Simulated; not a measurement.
# InAs (Cmcm): the structure under pressure, part 2 of 4

Aim: for InAs (Cmcm), follow the structure under pressure.

DFT PBEsol, scalar-relativistic, plane waves, PAW. Earlier steps stand in the parts before.

## (3) Cell and atoms relaxed at 14 GPa

It takes the final geometry of step 2.

The input, input.yaml:

```yaml
crystal:
  lattice:
    - [2.6509499657, -2.7492059673, 0.0]
    - [2.6509499657, 2.7492059673, 0.0]
    - [0.0, 0.0, 5.0770673943]
  atoms:
    - { symbol: In, position: [0.3334433292, 0.6665566708, 0.25] }
    - { symbol: In, position: [0.6665566708, 0.3334433292, 0.75] }
    - { symbol: As, position: [0.8283862125, 0.1716137875, 0.25] }
    - { symbol: As, position: [0.1716137875, 0.8283862125, 0.75] }
scf:
  occupations: { method: gaussian, width: 0.1 }
output:
  forces: true
  stress: true
  eigenvalues: true
hamiltonian:
  xc: pbesol
basis:
  ecutwfc: 500
kpoints:
  mp_grid: { grid: [14, 14, 12] }
relax:
  f_tol: 0.005
  max_steps: 60
  cell: { stress_tol: 0.05, p_target: 14 }
```

Run with:

```
$ dft run input.yaml --threads 2 --pin off --max-ram 6144MiB --backend cpu --events-out ev --progress --plain --runs-dir out
```

The log of the run:

```text
Warning: RAYON_NUM_THREADS=2 ignored (pool sized by the plan → 2); use --threads N
[... 7 set-up lines as earlier in the session ...]
Crystal: 4 atoms, lattice volume = 74.003 Å³
Basis set: ecut = 500 eV, 1861 PW (Γ), exchange–correlation on 60×60×80 points (8 copies of the dense FFT grid, shifted against one another)
Bands: 34, of which v1, the nominal top of the filled ones, is band 28 counted from 1 (27 counted from 0)
[... 2 set-up lines as earlier in the session ...]
k-points: 399 of 2352
[... 10 set-up lines as earlier in the session ...]
SCF iter   1: F=—  HF=-20676.224623 eV  |F-HF|=—  |Δ(HF+E_count)|=         —  Δρ=4.84e-3  dr2=1.40e-2  ethr=1.77e-3  ⟨swp⟩=6.6  Hψ=59113  notcnv=0  defer=6
preconditioner: auto → Kerker (q_TF=auto, 2.604 Å⁻¹)  [metal: Δε(μ)=0.003 eV  Ē_g=14.724 eV  σ=0.100 eV  W_gap=0.02  n_scr=24 (ndim 8)  ℏωp=25.9 eV  f_vac=0.000  D(μ)=1.35/eV (n_scr^D=6)]
SCF iter   2: F=—  HF=-20676.219416 eV  |F-HF|=—  |Δ(HF+E_count)|=   5.21e-3  Δρ=2.47e-3  dr2=4.32e-3  ethr=2.49e-5  ⟨swp⟩=2.0  Hψ=27859  notcnv=0  defer=6
SCF iter   3: F=—  HF=-20676.218098 eV  |F-HF|=—  |Δ(HF+E_count)|=   1.32e-3  Δρ=5.80e-4  dr2=3.28e-4  ethr=7.72e-6  ⟨swp⟩=2.1  Hψ=19647  notcnv=0  defer=6
SCF iter   4: F=—  HF=-20676.218041 eV  |F-HF|=—  |Δ(HF+E_count)|=   5.70e-5  Δρ=1.35e-4  dr2=1.46e-5  ethr=5.85e-7  ⟨swp⟩=2.0  Hψ=15819  notcnv=0  defer=6
SCF iter   5: F=—  HF=-20676.218034 eV  |F-HF|=—  |Δ(HF+E_count)|=   7.29e-6  Δρ=4.49e-5  dr2=1.43e-6  ethr=2.61e-8  ⟨swp⟩=2.4  Hψ=24269  notcnv=0  defer=6
SCF iter   6: F=—  HF=-20676.218034 eV  |F-HF|=—  |Δ(HF+E_count)|=   7.38e-9  Δρ=1.29e-5  dr2=1.56e-7  ethr=2.56e-9  ⟨swp⟩=2.0  Hψ=24218  notcnv=0  defer=6
SCF iter   7: F=-20676.218034 eV  HF=-20676.218034 eV  |F-HF|=5.30e-8  |Δ(HF+E_count)|=   8.28e-8  Δρ=3.75e-6  dr2=1.25e-8  ethr=1.79e-10  ⟨swp⟩=8.4  Hψ=63081  notcnv=0
SCF 1 converged in 7 iterations: F = -20676.218034 eV  dr2 = 1.25e-8
relax step   1: F+E_penalty+E_count = -20676.21803364 eV  Δ(F+E_penalty+E_count) = +0.000e0 eV  max|allowed force component| = 8.278e-4 eV/Å  Δτ_max = 0.0000 Å  P = +20.004 GPa  Ω = 74.003 Å³  (7 SCF iters, dr2 threshold 1.00e-7 eV, accepted)
Crystal: 4 atoms, lattice volume = 82.608 Å³
Basis set: ecut = 500 eV, 2089 PW (Γ), exchange–correlation on 60×60×80 points (8 copies of the dense FFT grid, shifted against one another)
[... 2 set-up lines as earlier in the session ...]
iter 1 solved again at ethr=4.24e-5 eV; its pass at ethr=3.10e-3 eV (dr2=2.37e-2 eV) is discarded
SCF iter   1: F=—  HF=-20676.907330 eV  |F-HF|=—  |Δ(HF+E_count)|=         —  Δρ=6.55e-3  dr2=2.39e-2  ethr=4.24e-5  ⟨swp⟩=1.3  Hψ=77677  notcnv=0
preconditioner: auto → Kerker (q_TF=auto, 2.557 Å⁻¹)  [metal: Δε(μ)=0.009 eV  Ē_g=14.272 eV  σ=0.100 eV  W_gap=0.05  n_scr=24 (ndim 8)  ℏωp=24.5 eV  f_vac=0.000  D(μ)=1.73/eV (n_scr^D=6)]
SCF iter   2: F=—  HF=-20676.902200 eV  |F-HF|=—  |Δ(HF+E_count)|=   5.13e-3  Δρ=3.60e-3  dr2=7.37e-3  ethr=4.24e-5  ⟨swp⟩=1.3  Hψ=15854  notcnv=0
SCF iter   3: F=—  HF=-20676.900770 eV  |F-HF|=—  |Δ(HF+E_count)|=   1.43e-3  Δρ=5.61e-4  dr2=2.28e-4  ethr=1.32e-5  ⟨swp⟩=3.0  Hψ=25158  notcnv=0
SCF iter   4: F=—  HF=-20676.900780 eV  |F-HF|=—  |Δ(HF+E_count)|=   1.07e-5  Δρ=2.21e-4  dr2=3.29e-5  ethr=4.06e-7  ⟨swp⟩=2.0  Hψ=24767  notcnv=0
SCF iter   5: F=—  HF=-20676.900771 eV  |F-HF|=—  |Δ(HF+E_count)|=   9.30e-6  Δρ=6.52e-5  dr2=3.78e-6  ethr=5.88e-8  ⟨swp⟩=2.0  Hψ=24554  notcnv=0
SCF iter   6: F=—  HF=-20676.900771 eV  |F-HF|=—  |Δ(HF+E_count)|=   2.12e-7  Δρ=2.10e-5  dr2=4.20e-7  ethr=6.75e-9  ⟨swp⟩=2.0  Hψ=24764  notcnv=0
SCF iter   7: F=-20676.900771 eV  HF=-20676.900771 eV  |F-HF|=4.35e-9  |Δ(HF+E_count)|=   7.45e-8  Δρ=5.04e-6  dr2=2.81e-8  ethr=7.14e-10  ⟨swp⟩=4.8  Hψ=51757  notcnv=0
SCF 2 converged in 7 iterations: F = -20676.900771 eV  dr2 = 2.81e-8
relax step   2: F+E_penalty+E_count = -20676.90077133 eV  Δ(F+E_penalty+E_count) = -6.827e-1 eV  max|allowed force component| = 7.504e-2 eV/Å  Δτ_max = 0.0806 Å  P = +6.555 GPa  Ω = 82.608 Å³  energy of the carried Pulay correction = -7.503e-4 eV  (7 SCF iters, dr2 threshold 4.00e-7 eV, rejected (line search))
Crystal: 4 atoms, lattice volume = 77.683 Å³
Basis set: ecut = 500 eV, 1945 PW (Γ), exchange–correlation on 60×60×80 points (8 copies of the dense FFT grid, shifted against one another)
iter 1 solved again at ethr=1.02e-5 eV; its pass at ethr=3.10e-3 eV (dr2=5.70e-3 eV) is discarded
SCF iter   1: F=—  HF=-20676.600716 eV  |F-HF|=—  |Δ(HF+E_count)|=         —  Δρ=3.35e-3  dr2=5.79e-3  ethr=1.02e-5  ⟨swp⟩=2.0  Hψ=69911  notcnv=0
preconditioner: auto → Kerker (q_TF=auto, 2.583 Å⁻¹)  [metal: Δε(μ)=0.012 eV  Ē_g=14.519 eV  σ=0.100 eV  W_gap=0.07  n_scr=24 (ndim 8)  ℏωp=25.3 eV  f_vac=0.000  D(μ)=1.42/eV (n_scr^D=6)]
SCF iter   2: F=—  HF=-20676.599475 eV  |F-HF|=—  |Δ(HF+E_count)|=   1.24e-3  Δρ=1.87e-3  dr2=1.88e-3  ethr=1.02e-5  ⟨swp⟩=1.0  Hψ=13566  notcnv=0
SCF iter   3: F=—  HF=-20676.599084 eV  |F-HF|=—  |Δ(HF+E_count)|=   3.91e-4  Δρ=2.86e-4  dr2=5.74e-5  ethr=3.35e-6  ⟨swp⟩=2.1  Hψ=24525  notcnv=0
SCF iter   4: F=—  HF=-20676.599069 eV  |F-HF|=—  |Δ(HF+E_count)|=   1.49e-5  Δρ=1.38e-4  dr2=1.16e-5  ethr=1.02e-7  ⟨swp⟩=2.0  Hψ=24773  notcnv=0
SCF iter   5: F=—  HF=-20676.599068 eV  |F-HF|=—  |Δ(HF+E_count)|=   7.08e-7  Δρ=4.56e-5  dr2=1.55e-6  ethr=2.08e-8  ⟨swp⟩=2.0  Hψ=17556  notcnv=0
SCF iter   6: F=—  HF=-20676.599068 eV  |F-HF|=—  |Δ(HF+E_count)|=   2.20e-7  Δρ=1.10e-5  dr2=1.17e-7  ethr=2.78e-9  ⟨swp⟩=2.3  Hψ=20336  notcnv=0
SCF iter   7: F=—  HF=-20676.599068 eV  |F-HF|=—  |Δ(HF+E_count)|=   8.75e-9  Δρ=2.97e-6  dr2=7.57e-9  ethr=2.08e-10  ⟨swp⟩=2.7  Hψ=20820  notcnv=0
SCF iter   8: F=—  HF=-20676.599068 eV  |F-HF|=—  |Δ(HF+E_count)|=  6.26e-10  Δρ=6.12e-7  dr2=3.20e-10  ethr=1.35e-11  ⟨swp⟩=2.5  Hψ=24928  notcnv=0
SCF iter   9: F=-20676.599068 eV  HF=-20676.599068 eV  |F-HF|=7.28e-12  |Δ(HF+E_count)|=  7.28e-11  Δρ=1.66e-7  dr2=1.21e-11  ethr=1.00e-12  ⟨swp⟩=5.0  Hψ=47141  notcnv=0
SCF 3 converged in 9 iterations: F = -20676.599068 eV  dr2 = 1.21e-11
relax step   3: F+E_penalty+E_count = -20676.59906825 eV  Δ(F+E_penalty+E_count) = -3.810e-1 eV  max|allowed force component| = 3.073e-2 eV/Å  Δτ_max = 0.0399 Å  P = +13.361 GPa  Ω = 77.683 Å³  energy of the carried Pulay correction = -3.321e-4 eV  (9 SCF iters, accepted)
Crystal: 4 atoms, lattice volume = 77.389 Å³
iter 1 solved again at ethr=4.13e-8 eV; its pass at ethr=3.10e-3 eV (dr2=2.31e-5 eV) is discarded
SCF iter   1: F=—  HF=-20676.574588 eV  |F-HF|=—  |Δ(HF+E_count)|=         —  Δρ=1.69e-4  dr2=2.44e-5  ethr=4.13e-8  ⟨swp⟩=3.1  Hψ=71301  notcnv=0
preconditioner: auto → Kerker (q_TF=auto, 2.585 Å⁻¹)  [metal: Δε(μ)=0.005 eV  Ē_g=14.547 eV  σ=0.100 eV  W_gap=0.03  n_scr=24 (ndim 8)  ℏωp=25.3 eV  f_vac=0.000  D(μ)=1.41/eV (n_scr^D=6)]
SCF iter   2: F=—  HF=-20676.574584 eV  |F-HF|=—  |Δ(HF+E_count)|=   3.23e-6  Δρ=1.04e-4  dr2=8.96e-6  ethr=4.13e-8  ⟨swp⟩=1.0  Hψ=13599  notcnv=0
SCF iter   3: F=—  HF=-20676.574583 eV  |F-HF|=—  |Δ(HF+E_count)|=   1.37e-6  Δρ=2.40e-5  dr2=5.61e-7  ethr=1.60e-8  ⟨swp⟩=2.1  Hψ=24391  notcnv=0
SCF iter   4: F=-20676.574583 eV  HF=-20676.574583 eV  |F-HF|=3.33e-9  |Δ(HF+E_count)|=   3.94e-7  Δρ=1.10e-5  dr2=7.40e-8  ethr=7.14e-10  ⟨swp⟩=5.8  Hψ=51962  notcnv=0
SCF 4 converged in 4 iterations: F = -20676.574583 eV  dr2 = 7.40e-8
relax step   4: F+E_penalty+E_count = -20676.57458256 eV  Δ(F+E_penalty+E_count) = +2.449e-2 eV  max|allowed force component| = 2.230e-2 eV/Å  Δτ_max = 0.0010 Å  P = +13.866 GPa  Ω = 77.389 Å³  energy of the carried Pulay correction = -3.069e-4 eV  (4 SCF iters, dr2 threshold 4.00e-7 eV, accepted)
Crystal: 4 atoms, lattice volume = 77.428 Å³
iter 1 solved again at ethr=7.88e-7 eV; its pass at ethr=3.10e-3 eV (dr2=4.41e-4 eV) is discarded
SCF iter   1: F=—  HF=-20676.579161 eV  |F-HF|=—  |Δ(HF+E_count)|=         —  Δρ=9.65e-4  dr2=4.43e-4  ethr=7.88e-7  ⟨swp⟩=2.4  Hψ=66765  notcnv=0
preconditioner: auto → Kerker (q_TF=auto, 2.585 Å⁻¹)  [metal: Δε(μ)=0.016 eV  Ē_g=14.552 eV  σ=0.100 eV  W_gap=0.09  n_scr=24 (ndim 8)  ℏωp=25.3 eV  f_vac=0.000  D(μ)=1.42/eV (n_scr^D=6)]
SCF iter   2: F=—  HF=-20676.579048 eV  |F-HF|=—  |Δ(HF+E_count)|=   1.14e-4  Δρ=5.01e-4  dr2=1.22e-4  ethr=7.88e-7  ⟨swp⟩=2.0  Hψ=20732  notcnv=0
SCF iter   3: F=—  HF=-20676.579017 eV  |F-HF|=—  |Δ(HF+E_count)|=   3.10e-5  Δρ=7.59e-5  dr2=4.05e-6  ethr=2.19e-7  ⟨swp⟩=2.7  Hψ=24643  notcnv=0
SCF iter   4: F=—  HF=-20676.579017 eV  |F-HF|=—  |Δ(HF+E_count)|=   1.81e-7  Δρ=2.47e-5  dr2=4.12e-7  ethr=7.14e-10  ⟨swp⟩=7.0  Hψ=64761  notcnv=0
SCF iter   5: F=-20676.579016 eV  HF=-20676.579016 eV  |F-HF|=2.25e-8  |Δ(HF+E_count)|=   3.79e-7  Δρ=9.68e-6  dr2=7.59e-8  ethr=7.14e-10  ⟨swp⟩=4.4  Hψ=45149  notcnv=0
SCF 5 converged in 5 iterations: F = -20676.579016 eV  dr2 = 7.59e-8
relax step   5: F+E_penalty+E_count = -20676.57901622 eV  Δ(F+E_penalty+E_count) = -4.434e-3 eV  max|allowed force component| = 1.296e-2 eV/Å  Δτ_max = 0.0125 Å  P = +13.897 GPa  Ω = 77.428 Å³  energy of the carried Pulay correction = -3.117e-4 eV  (5 SCF iters, dr2 threshold 4.00e-7 eV, accepted)
Crystal: 4 atoms, lattice volume = 77.481 Å³
Basis set: ecut = 500 eV, 1949 PW (Γ), exchange–correlation on 60×60×80 points (8 copies of the dense FFT grid, shifted against one another)
iter 1 solved again at ethr=3.24e-6 eV; its pass at ethr=3.10e-3 eV (dr2=1.81e-3 eV) is discarded
SCF iter   1: F=—  HF=-20676.585131 eV  |F-HF|=—  |Δ(HF+E_count)|=         —  Δρ=1.96e-3  dr2=1.82e-3  ethr=3.24e-6  ⟨swp⟩=2.4  Hψ=67907  notcnv=0
preconditioner: auto → Kerker (q_TF=auto, 2.585 Å⁻¹)  [metal: Δε(μ)=0.005 eV  Ē_g=14.563 eV  σ=0.100 eV  W_gap=0.03  n_scr=24 (ndim 8)  ℏωp=25.3 eV  f_vac=0.000  D(μ)=1.51/eV (n_scr^D=6)]
SCF iter   2: F=—  HF=-20676.584663 eV  |F-HF|=—  |Δ(HF+E_count)|=   4.68e-4  Δρ=1.02e-3  dr2=5.02e-4  ethr=3.24e-6  ⟨swp⟩=2.0  Hψ=20717  notcnv=0
SCF iter   3: F=—  HF=-20676.584528 eV  |F-HF|=—  |Δ(HF+E_count)|=   1.35e-4  Δρ=1.53e-4  dr2=1.60e-5  ethr=8.96e-7  ⟨swp⟩=2.6  Hψ=24066  notcnv=0
SCF iter   4: F=—  HF=-20676.584529 eV  |F-HF|=—  |Δ(HF+E_count)|=   1.26e-6  Δρ=4.90e-5  dr2=1.60e-6  ethr=2.86e-8  ⟨swp⟩=2.0  Hψ=24774  notcnv=0
SCF iter   5: F=—  HF=-20676.584528 eV  |F-HF|=—  |Δ(HF+E_count)|=   1.62e-6  Δρ=1.96e-5  dr2=3.00e-7  ethr=4.96e-10  ⟨swp⟩=6.0  Hψ=60082  notcnv=0
SCF iter   6: F=-20676.584528 eV  HF=-20676.584528 eV  |F-HF|=3.34e-9  |Δ(HF+E_count)|=   1.48e-8  Δρ=5.13e-6  dr2=2.21e-8  ethr=4.96e-10  ⟨swp⟩=5.0  Hψ=50502  notcnv=0
SCF 6 converged in 6 iterations: F = -20676.584528 eV  dr2 = 2.21e-8
relax step   6: F+E_penalty+E_count = -20676.58452760 eV  Δ(F+E_penalty+E_count) = -5.511e-3 eV  max|allowed force component| = 2.850e-3 eV/Å  Δτ_max = 0.0256 Å  P = +14.006 GPa  Ω = 77.481 Å³  energy of the carried Pulay correction = -3.193e-4 eV  (6 SCF iters, dr2 threshold 2.78e-7 eV, accepted)
Crystal: 4 atoms, lattice volume = 77.525 Å³
Basis set: ecut = 500 eV, 1965 PW (Γ), exchange–correlation on 60×60×80 points (8 copies of the dense FFT grid, shifted against one another)
iter 1 solved again at ethr=3.75e-7 eV; its pass at ethr=3.10e-3 eV (dr2=2.10e-4 eV) is discarded
SCF iter   1: F=—  HF=-20676.588586 eV  |F-HF|=—  |Δ(HF+E_count)|=         —  Δρ=6.75e-4  dr2=2.16e-4  ethr=3.75e-7  ⟨swp⟩=2.6  Hψ=66489  notcnv=0
preconditioner: auto → Kerker (q_TF=auto, 2.584 Å⁻¹)  [metal: Δε(μ)=0.014 eV  Ē_g=14.567 eV  σ=0.100 eV  W_gap=0.08  n_scr=24 (ndim 8)  ℏωp=25.3 eV  f_vac=0.000  D(μ)=1.57/eV (n_scr^D=6)]
SCF iter   2: F=—  HF=-20676.588530 eV  |F-HF|=—  |Δ(HF+E_count)|=   5.64e-5  Δρ=3.46e-4  dr2=5.88e-5  ethr=3.75e-7  ⟨swp⟩=2.1  Hψ=20695  notcnv=0
SCF iter   3: F=—  HF=-20676.588515 eV  |F-HF|=—  |Δ(HF+E_count)|=   1.44e-5  Δρ=5.25e-5  dr2=1.86e-6  ethr=1.05e-7  ⟨swp⟩=2.0  Hψ=20700  notcnv=0
SCF iter   4: F=—  HF=-20676.588516 eV  |F-HF|=—  |Δ(HF+E_count)|=   5.46e-7  Δρ=1.56e-5  dr2=1.61e-7  ethr=3.32e-9  ⟨swp⟩=2.0  Hψ=24774  notcnv=0
SCF iter   5: F=—  HF=-20676.588516 eV  |F-HF|=—  |Δ(HF+E_count)|=   2.20e-7  Δρ=6.91e-6  dr2=3.46e-8  ethr=2.87e-10  ⟨swp⟩=2.0  Hψ=24779  notcnv=0
SCF iter   6: F=-20676.588516 eV  HF=-20676.588516 eV  |F-HF|=5.82e-11  |Δ(HF+E_count)|=   2.88e-9  Δρ=1.75e-6  dr2=2.74e-9  ethr=2.48e-11  ⟨swp⟩=4.4  Hψ=47872  notcnv=0
SCF 7 converged in 6 iterations: F = -20676.588516 eV  dr2 = 2.74e-9
relax step   7: F+E_penalty+E_count = -20676.58851582 eV  Δ(F+E_penalty+E_count) = -3.988e-3 eV  max|allowed force component| = 2.273e-3 eV/Å  Δτ_max = 0.0091 Å  P = +13.990 GPa  Ω = 77.525 Å³  energy of the carried Pulay correction = -3.244e-4 eV  (6 SCF iters, dr2 threshold 1.39e-8 eV, accepted)
[... 1 set-up line as earlier in the session ...]
iter 1 solved again at ethr=1.31e-7 eV; its pass at ethr=3.10e-3 eV (dr2=7.34e-5 eV) is discarded
SCF iter   1: F=—  HF=-20676.588882 eV  |F-HF|=—  |Δ(HF+E_count)|=         —  Δρ=4.44e-5  dr2=9.88e-8  ethr=1.31e-7  ⟨swp⟩=2.3  Hψ=86292  notcnv=0
preconditioner: auto → Kerker (q_TF=auto, 2.584 Å⁻¹)  [metal: Δε(μ)=0.013 eV  Ē_g=14.568 eV  σ=0.100 eV  W_gap=0.07  n_scr=24 (ndim 8)  ℏωp=25.3 eV  f_vac=0.000  D(μ)=1.57/eV (n_scr^D=6)]
SCF iter   2: F=—  HF=-20676.588885 eV  |F-HF|=—  |Δ(HF+E_count)|=   2.84e-6  Δρ=2.31e-5  dr2=3.53e-8  ethr=1.76e-10  ⟨swp⟩=2.3  Hψ=24940  notcnv=0
SCF iter   3: F=—  HF=-20676.588885 eV  |F-HF|=—  |Δ(HF+E_count)|=   3.62e-7  Δρ=5.04e-6  dr2=3.32e-9  ethr=6.30e-11  ⟨swp⟩=2.3  Hψ=18325  notcnv=0
SCF iter   4: F=—  HF=-20676.588885 eV  |F-HF|=—  |Δ(HF+E_count)|=   1.21e-8  Δρ=8.12e-7  dr2=2.77e-10  ethr=5.93e-12  ⟨swp⟩=2.0  Hψ=24712  notcnv=0
SCF iter   5: F=—  HF=-20676.588885 eV  |F-HF|=—  |Δ(HF+E_count)|=  1.53e-10  Δρ=4.05e-7  dr2=7.27e-11  ethr=1.00e-12  ⟨swp⟩=4.9  Hψ=53580  notcnv=0
SCF iter   6: F=-20676.588885 eV  HF=-20676.588885 eV  |F-HF|=3.64e-12  |Δ(HF+E_count)|=  7.28e-11  Δρ=6.66e-8  dr2=2.61e-12  ethr=1.00e-12  ⟨swp⟩=4.0  Hψ=40461  notcnv=0
SCF 8 converged in 6 iterations: F = -20676.588885 eV  dr2 = 2.61e-12
relax step   8: F+E_penalty+E_count = -20676.58888494 eV  Δ(F+E_penalty+E_count) = -3.691e-4 eV  max|allowed force component| = 2.314e-3 eV/Å  Δτ_max = 0.0000 Å  P = +13.993 GPa  Ω = 77.525 Å³  stress off target by 3.96e-2 GPa  SCF on the basis re-selected at this cell (its energy is not comparable with the rows above)  (6 SCF iters)
basis re-selected at this cell: Δ(F+E_penalty+E_count) = -3.691e-4 eV, ΔP = +0.003 GPa vs the last step (what re-selecting the basis moved, of the pressure what is left beyond the Pulay correction that the steps carried, after the strain that the cell walked since its last selection, with what the two solves' SCF thresholds leave and, on support functions, any second-order correction that the steps lacked; it is no measure of the basis error at this ecutwfc). This SCF's stress stands 3.96e-2 GPa from its target on what of the cell is left free (relax.cell.stress_tol is 5.00e-2 GPa) and its largest allowed force component is 2.31e-3 eV/Å (relax.f_tol is 5.00e-3 eV/Å): within both
SCF converged after 6 iterations
Free energy (F): -20676.588885 eV
Harris-Foulkes:  -20676.588885 eV  (|F-HF|=3.64e-12)
Internal energy: -20676.581049 eV  (E = F + TS)
E sigma→0 (E₀):  -20676.584967 eV
Entropy (-TS):   -0.007836 eV (-1.959 meV/atom)
Fermi energy:    13.215163 eV
--- Per-component energies (eV) ---
  E_band       = -350.880051
  E_kinetic    = 703.073993
  E_local      = -4926.769063  (includes V_loc(G=0)·N_el)
  E_nonlocal   = -599.488211
  E_hartree    = 2490.209240
  E_xc         = -589.975392
  E_vxc        = -365.666482  (∫ρ·V_xc dr)
  E_paw        = -11753.595409  (= ΣΔE_a)
  E_vpaw       = -142.448749  (= ΣTr[D̂ρ^β])
  E_aug_tail   = 0.000001  (compensation charges beyond the density's cutoff)
  E_ewald      = -6002.440870
  E_core_change = 2.404662  (= ΣΔE_core)
  E_smearing   = -0.007836  (= −TS)
  E_closure    = -0.000000  (closes the sum)
  Σ components = -20676.588885   (vs F -20676.588885, Δ=0.00e0)
--- Forces (eV/Å), atoms counted from 1 ---
  atom   1  In    -0.00000000    -0.00121397     0.00000000
  atom   2  In     0.00000000     0.00121397    -0.00000000
  atom   3  As    -0.00000000     0.00231375     0.00000000
  atom   4  As     0.00000000    -0.00231375    -0.00000000
  max |Σ_I F_I| component: 6.94e-18 eV/Å
--- Stress (GPa, compression-positive) ---
       14.013627       0.000000      -0.000000
        0.000000      13.960382       0.000000
       -0.000000       0.000000      14.004586
  P = ⅓ Tr σ = 13.9929 GPa (139.929 kbar)
--- Band table (eV; the first three rows and the last of 399) ---
  k-point 0: bands = ["-22.2647", "-22.2622", "-22.2572", "-22.2489", "-22.2405", "-22.2376", "-22.2357", "-22.2337", "-22.2335", "-22.2321", "-1.9671", "-1.5471", "-1.5225", "-1.5167", "-1.4541", "-1.4334", "-1.4282", "-1.4206", "-1.3387", "-1.2958", "-0.6067", "3.5426", "7.1419", "9.8963", "10.0109", "10.1991", "12.1528", "13.2724", "13.3760", "13.7448", "16.9765", "18.8656", "19.9514", "20.4232"]
  k-point 1: bands = ["-22.2647", "-22.2622", "-22.2570", "-22.2490", "-22.2404", "-22.2377", "-22.2357", "-22.2338", "-22.2334", "-22.2321", "-1.9597", "-1.5425", "-1.5240", "-1.5217", "-1.4580", "-1.4320", "-1.4307", "-1.4166", "-1.3376", "-1.2976", "-0.5689", "3.3651", "7.3084", "9.9339", "10.1208", "10.2293", "12.1188", "12.6334", "13.2802", "14.4330", "16.9637", "18.9558", "19.6358", "20.4066"]
  k-point 2: bands = ["-22.2646", "-22.2623", "-22.2567", "-22.2496", "-22.2402", "-22.2377", "-22.2358", "-22.2341", "-22.2332", "-22.2319", "-1.9383", "-1.5397", "-1.5296", "-1.5276", "-1.4684", "-1.4376", "-1.4275", "-1.4062", "-1.3353", "-1.3010", "-0.4548", "2.9270", "7.7010", "10.0457", "10.3188", "10.4579", "11.8709", "12.0182", "13.0277", "15.3223", "16.9400", "19.0848", "19.1769", "20.3043"]
  k-point 398: bands = ["-22.2627", "-22.2627", "-22.2536", "-22.2536", "-22.2393", "-22.2393", "-22.2352", "-22.2352", "-22.2292", "-22.2292", "-1.8778", "-1.8778", "-1.5673", "-1.5673", "-1.4269", "-1.4269", "-1.3814", "-1.3814", "-1.3128", "-1.3128", "3.3077", "3.3077", "7.4748", "7.4748", "8.1969", "8.1969", "8.3977", "8.3977", "15.8991", "15.8991", "18.3768", "18.3768", "20.5323", "20.5323"]
--- Relaxed structure (7 steps of the walk, 6 accepted, 1 SCFs on fresh bases) ---
  F+E_penalty+E_count = -20676.58888494 eV   max|allowed force component| = 2.314e-3 eV/Å   (the final SCF, on the basis selected at the relaxed cell)
  cell:  # Å, volume = 77.5253 Å³
    - [2.6898547954169345, -2.7629736144479304, -4.929696715362644e-18]
    - [2.6898547954169345, 2.7629736144479304, 4.929696715362644e-18]
    - [-2.1911539647830054e-82, 9.103865899845957e-18, 5.215642804081201]
  atoms:
    - { symbol: In, position: [0.3184712858265091, 0.6815287141734909, 0.25] }
    - { symbol: In, position: [0.6815287141734909, 0.3184712858265091, 0.75] }
    - { symbol: As, position: [0.8133431772917146, 0.18665682270828537, 0.25] }
    - { symbol: As, position: [0.18665682270828537, 0.8133431772917146, 0.75] }
```

Run time: 5.8 min. Hardware: 2 threads of Arm Neoverse V1, shared host; peak memory 1.1 GiB.

Relaxation path:

| step | E - E(step 1) (eV/cell) | largest force component (eV/Å) | pressure (GPa) | volume (Å³) |
| --- | --- | --- | --- | --- |
| 1 | 0.0000 | 0.0008 | 20.00 | 74.00 |
| 2 | -0.6827 | 0.0750 | 6.56 | 82.61 |
| 3 | -0.3810 | 0.0307 | 13.36 | 77.68 |
| 4 | -0.3565 | 0.0223 | 13.87 | 77.39 |
| 5 | -0.3610 | 0.0130 | 13.90 | 77.43 |
| 6 | -0.3665 | 0.0029 | 14.01 | 77.48 |
| 7 | -0.3705 | 0.0023 | 13.99 | 77.53 |
| 8 | -0.3709 | 0.0023 | 13.99 | 77.53 |

Step 1 is the start. Step 8 repeats the geometry before it on a plane-wave basis chosen anew for that cell, so its energy need not be comparable with the rows above. Step 2 was tried and not accepted.

Lengths and angles in the start's conventional setting:

«Before» is this run's own start.

|  | before | after | change |
| --- | --- | --- | --- |
| a (Å) | 5.302 | 5.380 | +1.5 % |
| b (Å) | 5.498 | 5.526 | +0.5 % |
| c (Å) | 5.077 | 5.216 | +2.7 % |
| volume (Å³/atom) | 18.50 | 19.38 | +4.8 % |
| shortest distance (Å) | 2.651 | 2.690 | +1.5 % |
| space group (0.01 Å) | Cmcm | Cmcm | same |

Forces and stress were held to the start's 8 operations: a distortion of lower symmetry was not tested.

(Continued in part 3 of 4.)
